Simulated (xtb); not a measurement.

Aim: a comparison of 4 runs (GFN-FF) of C2HClFI. 

Program for the calculation: xtb 6.7.1 later snapshot.

1 further run of the same task is left out (it didn't finish).

**1. Starting point**

The species is C2HClFI (6 atoms), meant as a singlet with charge 0. SMILES: `F/C(Cl)=C\I`. The coordinates come from a GFN2-xTB relaxation.

Bond lengths: F1–C2 1.330 Å, C2–Cl3 1.718 Å, C2–C4 1.322 Å, C4–I5 2.088 Å, C4–H6 1.073 Å. Angles: F1–C2–Cl3 112.9°, F1–C2–C4 123.4°, Cl3–C2–C4 123.7°, C2–C4–I5 122.5°, C2–C4–H6 121.7°, I5–C4–H6 115.8°.

**2. The energy at GFN-FF (ALPB aniline) (run 1)**

File struc.xyz:

```xyz
6

F     -1.632140    -0.045940     0.565900
C     -0.313040    -0.212260     0.549340
Cl     0.286280    -0.949600     1.980150
C      0.454050     0.152800    -0.462950
I     -0.312280     1.049250    -2.185570
H      1.517130     0.005730    -0.446880
```

Run with:

```bash
$ xtb struc.xyz --alpb aniline --gff -P 1 > struc.out 2> xtb.err
```

The program printed:

```text
* xtb version 6.7.1
[...]
      * Solvation model:               ALPB
        Solvent                        aniline
[...]
        Solvent mass                       9.3130E+01 g/mol
[...]
         ::                     SUMMARY                     ::
         :::::::::::::::::::::::::::::::::::::::::::::::::::::
         :: total energy              -0.776449524723 Eh    ::
         :: total w/o Gsolv           -0.766215599131 Eh    ::
         :: w/o Gsasa/hb/shift        -0.769207257252 Eh    ::
         :: gradient norm              0.026604670501 Eh/a0 ::
         ::.................................................::
         :: bond energy               -0.786287926969 Eh    ::
         :: angle energy               0.002103179872 Eh    ::
         :: torsion energy             0.000000018772 Eh    ::
         :: repulsion energy           0.043034908470 Eh    ::
         :: electrostat energy        -0.020491211741 Eh    ::
         :: dispersion energy         -0.003303888958 Eh    ::
         :: HB energy                 -0.000032968064 Eh    ::
         :: XB energy                  0.000000000000 Eh    ::
         :: bonded atm energy         -0.001237710513 Eh    ::
         :: external energy            0.000000000000 Eh    ::
[...]
molecular dipole:
                 x           y           z       tot (Debye)
 q only:        0.962       0.367      -1.071       3.776
           -------------------------------------------------
          | TOTAL ENERGY               -0.776449524723 Eh   |
          | GRADIENT NORM               0.026604670501 Eh/α |
           -------------------------------------------------
########################################################################
[WARNING] Runtime exception occurred
-1- gfnff_setup: Could not read topology file.
########################################################################
[...]
```

Standard error:

```text
normal termination of xtb
```

Wall time 0.013 s (1 thread of Arm Neoverse V2, shared host).

**3. A single-point energy at GFN-FF (ALPB chcl3) (run 2)**

struc.xyz is that of step 2.

Run with:

```bash
$ xtb struc.xyz --gff --alpb chcl3 | tee xtb.out
```

The program printed:

```text
* xtb version 6.7.1
[...]
      * Solvation model:               ALPB
        Solvent                        chcl3
[...]
        Solvent mass                       1.1938E+02 g/mol
[...]
         ::                     SUMMARY                     ::
         :::::::::::::::::::::::::::::::::::::::::::::::::::::
         :: total energy              -0.777153462004 Eh    ::
         :: total w/o Gsolv           -0.766303390095 Eh    ::
         :: w/o Gsasa/hb/shift        -0.769354090860 Eh    ::
         :: gradient norm              0.026536660508 Eh/a0 ::
         ::.................................................::
         :: bond energy               -0.786287926969 Eh    ::
         :: angle energy               0.002103179872 Eh    ::
         :: torsion energy             0.000000018772 Eh    ::
         :: repulsion energy           0.043034908470 Eh    ::
         :: electrostat energy        -0.020579002705 Eh    ::
         :: dispersion energy         -0.003303888958 Eh    ::
         :: HB energy                 -0.000032968064 Eh    ::
         :: XB energy                  0.000000000000 Eh    ::
         :: bonded atm energy         -0.001237710513 Eh    ::
         :: external energy            0.000000000000 Eh    ::
[...]
molecular dipole:
                 x           y           z       tot (Debye)
 q only:        0.979       0.335      -1.006       3.669
           -------------------------------------------------
          | TOTAL ENERGY               -0.777153462004 Eh   |
          | GRADIENT NORM               0.026536660508 Eh/α |
           -------------------------------------------------
########################################################################
[WARNING] Runtime exception occurred
-1- gfnff_setup: Could not read topology file.
########################################################################
[...]
```

Standard error:

```text
normal termination of xtb
```

Wall time 0.013 s (1 thread of Arm Neoverse V2, shared host).

Run 3 isn't shown in full; the table further down has it.

**4. A single-point energy at GFN-FF (ALPB hexadecane) (run 4)**

File start.xyz:

```xyz
6

F     -1.63214000    -0.04594000     0.56590000
C     -0.31304000    -0.21226000     0.54934000
Cl     0.28628000    -0.94960000     1.98015000
C      0.45405000     0.15280000    -0.46295000
I     -0.31228000     1.04925000    -2.18557000
H      1.51713000     0.00573000    -0.44688000
```

Run with:

```bash
$ xtb start.xyz --gfnff --scc --alpb hexadecane > out.txt
```

The program printed:

```text
* xtb version 6.7.1
[...]
      * Solvation model:               ALPB
        Solvent                        hexadecane
[...]
        Solvent mass                       8.6180E+01 g/mol
[...]
         ::                     SUMMARY                     ::
         :::::::::::::::::::::::::::::::::::::::::::::::::::::
         :: total energy              -0.774146937146 Eh    ::
         :: total w/o Gsolv           -0.766372715039 Eh    ::
         :: w/o Gsasa/hb/shift        -0.769141739270 Eh    ::
         :: gradient norm              0.026813701097 Eh/a0 ::
         ::.................................................::
         :: bond energy               -0.786287926969 Eh    ::
         :: angle energy               0.002103179872 Eh    ::
         :: torsion energy             0.000000018772 Eh    ::
         :: repulsion energy           0.043034908470 Eh    ::
         :: electrostat energy        -0.020648327649 Eh    ::
         :: dispersion energy         -0.003303888958 Eh    ::
         :: HB energy                 -0.000032968064 Eh    ::
         :: XB energy                  0.000000000000 Eh    ::
         :: bonded atm energy         -0.001237710513 Eh    ::
         :: external energy            0.000000000000 Eh    ::
[...]
molecular dipole:
                 x           y           z       tot (Debye)
 q only:        0.963       0.334      -1.000       3.630
           -------------------------------------------------
          | TOTAL ENERGY               -0.774146937146 Eh   |
          | GRADIENT NORM               0.026813701097 Eh/α |
           -------------------------------------------------
########################################################################
[WARNING] Runtime exception occurred
-1- gfnff_setup: Could not read topology file.
########################################################################
[...]
```

Standard error:

```text
normal termination of xtb
```

Run time: 0.013 s. Hardware: 1 thread of Arm Neoverse V2, shared host.

**5. All runs side by side**

```tsv
run	level	energy (Eh)	dipole moment (D)	dispersion energy (kJ/mol)	solvation energy (kJ/mol)	wall time
1	GFN-FF (ALPB aniline)	-0.776450	3.78	-8.67	-26.9	0.013 s
2	GFN-FF (ALPB chcl3)	-0.777153	3.67	-8.67	-28.5	0.013 s
3	GFN-FF (ALPB ether)	-0.775753	3.42	-8.67	-24.0	0.013 s
4	GFN-FF (ALPB hexadecane)	-0.774147	3.63	-8.67	-20.4	0.013 s
```

**6. Results**

| quantity | value |
| --- | --- |
| run 4: steric energy (arbitrary zero) | -0.77415 Eh |
| run 4: dipole moment (from atomic charges) | 3.63 D |
| run 4: dispersion energy | -8.67 kJ/mol |
| run 4: solvent term in the energy | -20.4 kJ/mol |

What this shows: Over the runs the total energy spans 0.082 eV. All runs together took 0.052 s, the longest 0.013 s.
